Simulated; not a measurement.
**CaNi5: one candidate structure**

Where does CaNi5 go from the start given, structure listed in a database for this formula (Imma, No. 74)?

Method: DFT PBE, scalar-relativistic, plane waves, PAW.

1 further run of the same task is left out (it didn't finish).

## (1) The structure to begin with

The structure is orthorhombic, space group Imma (No. 74). The conventional cell has a = 7.824 Å, b = 8.500 Å, c = 4.956 Å, α = 90.00°, β = 90.00°, γ = 90.00°. Ca (site symmetry mm2) has 18 Ni at 2.81 to 3.23 Å as nearest neighbours. Around Ni (site symmetry m) lie 7 Ni at 2.41 to 2.60 Å. Ni (site symmetry 2/m) is surrounded by 8 Ni at 2.42 to 2.46 Å. Ni (site symmetry 2) has 8 Ni at 2.41 to 2.48 Å as nearest neighbours.

Structure file:

```
CELL_PARAMETERS angstrom
-3.91212 4.24996 2.47778
3.91212 -4.24996 2.47778
3.91212 4.24996 -2.47778
ATOMIC_POSITIONS crystal
Ca 0.48022 0.73021 0.75000
Ca 0.51979 0.26978 0.25000
Ni 0.86255 0.77940 0.08314
Ni 0.19626 0.77940 0.41686
Ni 0.80374 0.22060 0.58314
Ni 0.13745 0.22060 0.91686
Ni 0.00000 0.50000 0.00000
Ni 0.00000 0.00000 0.50000
Ni 0.00000 0.74031 0.74031
Ni 0.50000 0.25969 0.75969
Ni 0.50000 0.74031 0.24031
Ni 0.00000 0.25969 0.25969
```

(A quick probe on a coarse mesh, which set the mesh and smearing, is not shown.)

## (3) Full relaxation

File input.yaml:

```yaml
crystal:
  lattice:
    - [-3.912119, 4.249958, 2.477776]
    - [3.912119, -4.249958, 2.477776]
    - [3.912119, 4.249958, -2.477776]
  atoms:
    - { symbol: Ca, position: [0.480215, 0.730215, 0.75] }
    - { symbol: Ca, position: [0.519785, 0.269785, 0.25] }
    - { symbol: Ni, position: [0.862545, 0.779401, 0.083144], spin: 0.53 }
    - { symbol: Ni, position: [0.196257, 0.779401, 0.416856], spin: 0.53 }
    - { symbol: Ni, position: [0.803743, 0.220599, 0.583144], spin: 0.53 }
    - { symbol: Ni, position: [0.137455, 0.220599, 0.916856], spin: 0.53 }
    - { symbol: Ni, position: [0.0, 0.5, 0.0], spin: 0.56 }
    - { symbol: Ni, position: [0.0, 0.0, 0.5], spin: 0.56 }
    - { symbol: Ni, position: [0.0, 0.740313, 0.740313], spin: 0.58 }
    - { symbol: Ni, position: [0.5, 0.259687, 0.759687], spin: 0.58 }
    - { symbol: Ni, position: [0.5, 0.740313, 0.240313], spin: 0.58 }
    - { symbol: Ni, position: [0.0, 0.259687, 0.259687], spin: 0.58 }
basis:
  ecutwfc: 420
kpoints:
  mp_grid: { grid: [10, 10, 10] }
hamiltonian:
  xc: pbe
scf:
  occupations: { method: gaussian, width: 0.1 }
output:
  forces: true
  stress: true
  eigenvalues: true
  populations: true
magnetization:
  spin_polarized: true
relax:
  adjacent_minimum: "off"
  f_tol: 0.01
  max_steps: 80
  cell: { stress_tol: 0.05 }
```

The run is started by

```
> dft run input.yaml --threads 4 --pin off --max-ram 10240MiB --backend cpu --events-out ev --progress --plain --runs-dir out
```

Before running it: what results should come out?

**Answer**, as computed:

Formation energies count from the elements, computed with the same settings in runs not shown here.

```
                          quantity                                                                      value
               cell (conventional)  a = 7.869 Å, b = 8.543 Å, c = 4.940 Å, α = 90.00°, β = 90.00°, γ = 90.00°
                       space group                                                              Imma (No. 74)
                            volume                                                              13.84 Å³/atom
                   gap on the mesh                                                               none (metal)
formation energy from the elements                                                             -0.110 eV/atom
                    largest moment                                                                    0.52 μB
```

What this shows: The space group stayed Imma, and from the first guess the volume went from 13.73 to 13.84 Å³/atom. With -0.11 eV/atom it lies under the elements, which doesn't yet make it stable against other compounds of them.

Cost: 3 timed runs behind this (inputs of 12 atoms; 1 unconverged or failed) lasted 14 s to 8.9 min of wall time each, on 4 threads of Intel Xeon 6975P-C (Granite Rapids). For example: PBE single point, 14 s; PBE cell relaxation, 8.9 min. Each time covers all that its run computed. The hosts were shared, so the times are rough. The program was a development build.
